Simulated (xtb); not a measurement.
# GFN2-xTB run of C2H2N2O (1,3,4-oxadiazole)

What is the electronic atomisation energy of C2H2N2O (1,3,4-oxadiazole) at GFN2-xTB? 

The results are computed with xtb 6.7.1.

8 further runs of the same task are left out: 8 set aside as unsound or not needed.

### 1 The molecule

C2H2N2O: 7 atoms, total charge 0, spin state singlet. As SMILES, `c1nnco1`. Geometry: relaxed at GFN2-xTB.

Bond lengths: C1–N2 1.288 Å, N2–N3 1.348 Å, N3–C4 1.288 Å, C1–O5 1.344 Å, C4–O5 1.344 Å, C1–H6 1.070 Å, C4–H7 1.070 Å. Angles: C1–N2–N3 106.7°, N2–C1–O5 112.3°, N2–N3–C4 106.7°, N3–C4–O5 112.3°, C1–O5–C4 102.0°, N2–C1–H6 127.3°, O5–C1–H6 120.4°, N3–C4–H7 127.4°, O5–C4–H7 120.3°.

### 2 Energy and gradient at GFN2-xTB

File .CHRG:

```
0
```

File .UHF:

```
0
```

File coord:

```
$coord
     -0.396823588910      1.385717269927      1.367424721040  c
     -2.045647427169      1.286714518258     -0.419632583234  n
     -1.292232518542     -0.553784240822     -2.010082781503  n
      0.769987806740     -1.466843212457     -1.097099398913  c
      1.458055985978     -0.320856598700      1.062026082040  o
     -0.390379622825      2.628363374958      2.961748857865  h
      1.897058261989     -2.959292213903     -1.864384897295  h
$end
```

Started as:

```console
$ xtb coord --json --grad --gfn 2 | tee xtb.out
```

The log of the run:

```text
* xtb version 6.7.1
   ID    Z sym.   atoms
    1    6 c      1, 4
    2    7 n      2, 3
    3    8 o      5
    4    1 h      6, 7

           -------------------------------------------------
          |                Calculation Setup                |
           -------------------------------------------------

          program call               : xtb coord --json --grad --gfn 2
          coordinate file            : coord
          omp threads                :                     1

           -------------------------------------------------
          |                 G F N 2 - x T B                 |
           -------------------------------------------------

      * Hamiltonian:
        H0-scaling (s, p, d)           1.850000    2.230000    2.230000
        zeta-weighting                 0.500000
      * Dispersion:
        s8                             2.700000
        a1                             0.520000
        a2                             5.000000
        s9                             5.000000
      * Repulsion:
        kExp                           1.500000    1.000000
        rExp                           1.000000
      * Coulomb:
        alpha                          2.000000
        third order                    shell-resolved
        anisotropic                    true
        a3                             3.000000
        a5                             4.000000
        cn-shift                       1.200000
        cn-exp                         4.000000
        max-rad                        5.000000

          ...................................................
          :                      SETUP                      :
          :.................................................:
          :  # basis functions                  22          :
          :  # atomic orbitals                  22          :
          :  # shells                           12          :
          :  # electrons                        26          :
          :  max. iterations                   250          :
          :  Hamiltonian                  GFN2-xTB          :
          :  restarted?                      false          :
          :  GBSA solvation                  false          :
          :  PC potential                    false          :
          :  electronic temp.          300.0000000     K    :
          :  accuracy                    1.0000000          :
          :  -> integral cutoff          0.2500000E+02      :
          :  -> integral neglect         0.1000000E-07      :
          :  -> SCF convergence          0.1000000E-05 Eh   :
          :  -> wf. convergence          0.1000000E-03 e    :
          :  Broyden damping             0.4000000          :
          :  net charge                          0          :
          :  unpaired electrons                  0          :
          ...................................................

 iter      E             dE          RMSdq      gap      omega  full diag
   1    -15.3294576 -0.153295E+02  0.433E+00    4.65       0.0  T
   2    -15.3315759 -0.211831E-02  0.267E+00    4.47       1.0  T
   3    -15.3303932  0.118277E-02  0.555E-01    3.81       1.0  T
   4    -15.3323048 -0.191167E-02  0.140E-01    3.97       1.0  T
   5    -15.3323234 -0.185519E-04  0.518E-02    3.96       1.0  T
   6    -15.3323238 -0.415438E-06  0.111E-02    3.96       3.4  T
   7    -15.3323239 -0.738289E-07  0.192E-03    3.96      19.7  T
   8    -15.3323239 -0.199199E-08  0.738E-04    3.96      51.2  T
   9    -15.3323239 -0.350129E-09  0.231E-04    3.96     163.9  T

   *** convergence criteria satisfied after 9 iterations ***

         #    Occupation            Energy/Eh            Energy/eV
      -------------------------------------------------------------
         1        2.0000           -0.7943182             -21.6145
       ...           ...                  ...                  ...
         7        2.0000           -0.5968783             -16.2419
         8        2.0000           -0.5382136             -14.6455
         9        2.0000           -0.5322721             -14.4839
        10        2.0000           -0.5105621             -13.8931
        11        2.0000           -0.4616540             -12.5622
        12        2.0000           -0.4406629             -11.9910
        13        2.0000           -0.4091653             -11.1340 (HOMO)
        14                         -0.2634978              -7.1701 (LUMO)
        15                         -0.2325983              -6.3293
        16                          0.0360359               0.9806
        17                          0.0709605               1.9309
        18                          0.1521589               4.1405
       ...                                ...                  ...
        22                          0.5080211              13.8240
      -------------------------------------------------------------
                  HL-Gap            0.1456675 Eh            3.9638 eV
             Fermi-level           -0.3363316 Eh           -9.1520 eV

 SCC (total)                   0 d,  0 h,  0 min,  0.003 sec
 SCC setup                      ...        0 min,  0.000 sec (  2.775%)
 Dispersion                     ...        0 min,  0.000 sec (  1.297%)
 classical contributions        ...        0 min,  0.000 sec (  0.403%)
 integral evaluation            ...        0 min,  0.000 sec ( 13.748%)
 iterations                     ...        0 min,  0.002 sec ( 51.311%)
 molecular gradient             ...        0 min,  0.001 sec ( 26.510%)
 printout                       ...        0 min,  0.000 sec (  3.689%)

         :::::::::::::::::::::::::::::::::::::::::::::::::::::
         ::                     SUMMARY                     ::
         :::::::::::::::::::::::::::::::::::::::::::::::::::::
         :: total energy             -15.181946962720 Eh    ::
         :: gradient norm              0.000519517002 Eh/a0 ::
         :: HOMO-LUMO gap              3.963813247755 eV    ::
         ::.................................................::
         :: SCC energy               -15.332323719585 Eh    ::
         :: -> isotropic ES            0.020152773021 Eh    ::
         :: -> anisotropic ES          0.006714610145 Eh    ::
         :: -> anisotropic XC          0.013980621040 Eh    ::
         :: -> dispersion             -0.003489013825 Eh    ::
         :: repulsion energy           0.150376756865 Eh    ::
         :: add. restraining           0.000000000000 Eh    ::
         :: total charge              -0.000000000000 e     ::
         :::::::::::::::::::::::::::::::::::::::::::::::::::::

           -------------------------------------------------
          |                Property Printout                |
           -------------------------------------------------

    * Orbital Energies and Occupations

         #    Occupation            Energy/Eh            Energy/eV
      -------------------------------------------------------------
         1        2.0000           -0.7943182             -21.6145
         2        2.0000           -0.7191409             -19.5688
         3        2.0000           -0.7082479             -19.2724
         4        2.0000           -0.6443672             -17.5341
         5        2.0000           -0.6307441             -17.1634
         6        2.0000           -0.6231028             -16.9555
         7        2.0000           -0.5968783             -16.2419
         8        2.0000           -0.5382136             -14.6455
         9        2.0000           -0.5322721             -14.4839
        10        2.0000           -0.5105621             -13.8931
        11        2.0000           -0.4616540             -12.5622
        12        2.0000           -0.4406629             -11.9910
        13        2.0000           -0.4091653             -11.1340 (HOMO)
        14                         -0.2634978              -7.1701 (LUMO)
        15                         -0.2325983              -6.3293
        16                          0.0360359               0.9806
        17                          0.0709605               1.9309
        18                          0.1521589               4.1405
        19                          0.2063742               5.6157
        20                          0.3241911               8.8217
        21                          0.4060393              11.0489
        22                          0.5080211              13.8240
      -------------------------------------------------------------
                  HL-Gap            0.1456675 Eh            3.9638 eV
             Fermi-level           -0.3363316 Eh           -9.1520 eV

     #   Z          covCN         q      C6AA      α(0)
     1   6 c        3.168     0.179    23.857     7.980
     2   7 n        2.062    -0.158    25.088     7.430
     3   7 n        2.062    -0.157    25.085     7.430
     4   6 c        3.168     0.179    23.856     7.980
     5   8 o        1.724    -0.181    17.037     5.573
     6   1 h        0.927     0.069     2.091     2.261
     7   1 h        0.927     0.069     2.091     2.261

 Mol. C6AA /au·bohr⁶  :        715.595791
 Mol. C8AA /au·bohr⁸  :      16366.399213
 Mol. α(0) /au        :         40.916439

Wiberg/Mayer (AO) data.
largest (>0.10) Wiberg bond orders for each atom

 ---------------------------------------------------------------------------
     #   Z sym  total        # sym  WBO       # sym  WBO       # sym  WBO
 ---------------------------------------------------------------------------
     1   6 c    3.918 --     2 n    1.669     5 o    1.138     6 h    0.959
     2   7 n    3.044 --     1 c    1.669     3 n    1.220
     3   7 n    3.044 --     4 c    1.669     2 n    1.220
     4   6 c    3.918 --     3 n    1.669     5 o    1.138     7 h    0.959
     5   8 o    2.471 --     1 c    1.138     4 c    1.138
     6   1 h    0.995 --     1 c    0.959
     7   1 h    0.995 --     4 c    0.959
 ---------------------------------------------------------------------------

Topologies differ in total number of bonds
Writing topology from bond orders to xtbtopo.mol

molecular dipole:
                 x           y           z       tot (Debye)
 q only:        0.433      -0.095       0.315
   full:        1.013      -0.222       0.737       3.233
molecular quadrupole (traceless):
                xx          xy          yy          xz          yz          zz
 q only:       -1.923      -0.561       1.679      -2.098       2.283       0.244
  q+dip:       -2.831       0.063       2.631      -3.614       2.360       0.199
   full:       -3.142       0.628       3.020      -4.339       1.992       0.122

           -------------------------------------------------
          | TOTAL ENERGY              -15.181946962720 Eh   |
          | GRADIENT NORM               0.000519517002 Eh/α |
          | HOMO-LUMO GAP               3.963813247755 eV   |
           -------------------------------------------------

------------------------------------------------------------------------
------------------------------------------------------------------------
 total:
 * wall-time:     0 d,  0 h,  0 min,  0.012 sec
 *  cpu-time:     0 d,  0 h,  0 min,  0.012 sec
 * ratio c/w:     1.000 speedup
 SCF:
 * wall-time:     0 d,  0 h,  0 min,  0.003 sec
 *  cpu-time:     0 d,  0 h,  0 min,  0.003 sec
 * ratio c/w:     1.000 speedup
```

Standard error:

```text
normal termination of xtb
```

Wall time 0.038 s (1 thread of Intel Xeon Platinum 8488C (Sapphire Rapids), shared host).

### 3 The C atom: a single-point energy at GFN2-xTB

File geom.xyz:

```xyz
1

C      0.00000000     0.00000000     0.00000000
```

Run the same way, it converges to -1.79330 Eh (log not shown).

### 4 The H atom: the energy at GFN2-xTB

File struc.tmol:

```
$coord
      0.000000000000      0.000000000000      0.000000000000  h
$end
```

Run the same way, it converges to -0.39348 Eh (log not shown).

### 5 The N atom: the energy at GFN2-xTB

File mol.xyz:

```xyz
1
N
N      0.000000     0.000000     0.000000
```

Run the same way, it converges to -2.60582 Eh (log not shown).

### 6 The O atom: the energy at GFN2-xTB

.CHRG is that of step 2.

File .UHF:

```
2
```

File mol.coord:

```
$coord
      0.000000000000      0.000000000000      0.000000000000  o
$end
```

Run the same way, it converges to -3.76761 Eh (log not shown).

### 7 Results

At GFN2-xTB:

| quantity | value |
| --- | --- |
| molecule: total energy | -15.18195 Eh |
| molecule: dipole moment | 3.23 D |
| molecule: HOMO energy | -11.13 eV |
| molecule: LUMO energy | -7.17 eV |
| molecule: HOMO–LUMO gap | 3.96 eV |
| molecule: dispersion energy | -9.16 kJ/mol |
| molecule: largest force on an atom | 0.014 eV/Å |
| molecule: mean polarisability (D4 model) | 40.9 bohr³ |
| C atom: total energy | -1.79330 Eh |
| C atom: dipole moment | 0.00 D |
| C atom: HOMO energy (partly filled) | -12.88 eV |
| C atom: LUMO energy | -12.88 eV |
| C atom: mean polarisability (D4 model) | 12.3 bohr³ |
| H atom: total energy | -0.39348 Eh |
| H atom: dipole moment | 0.00 D |
| H atom: HOMO energy (partly filled) | -10.71 eV |
| H atom: mean polarisability (D4 model) | 5.0 bohr³ |
| N atom: total energy | -2.60582 Eh |
| N atom: dipole moment | 0.00 D |
| N atom: HOMO energy (partly filled) | -12.67 eV |
| N atom: mean polarisability (D4 model) | 7.5 bohr³ |
| O atom: total energy | -3.76761 Eh |
| O atom: dipole moment | 0.00 D |
| O atom: HOMO energy (partly filled) | -15.50 eV |
| O atom: mean polarisability (D4 model) | 5.2 bohr³ |
| electronic atomisation energy | 49.773 eV |

The method runs without spin polarisation, so open shells lack the exchange term that lowers high spin: such energies come out too high. Taking the molecule apart into free atoms costs 49.77 eV (4802 kJ/mol), before zero-point energy and without spin-orbit coupling. Tight-binding and semi-empirical models aren't fitted to free atoms, so this value can be far from the true one. Mulliken charges (molecule) run from -0.18 on O5 to +0.18 on C1.
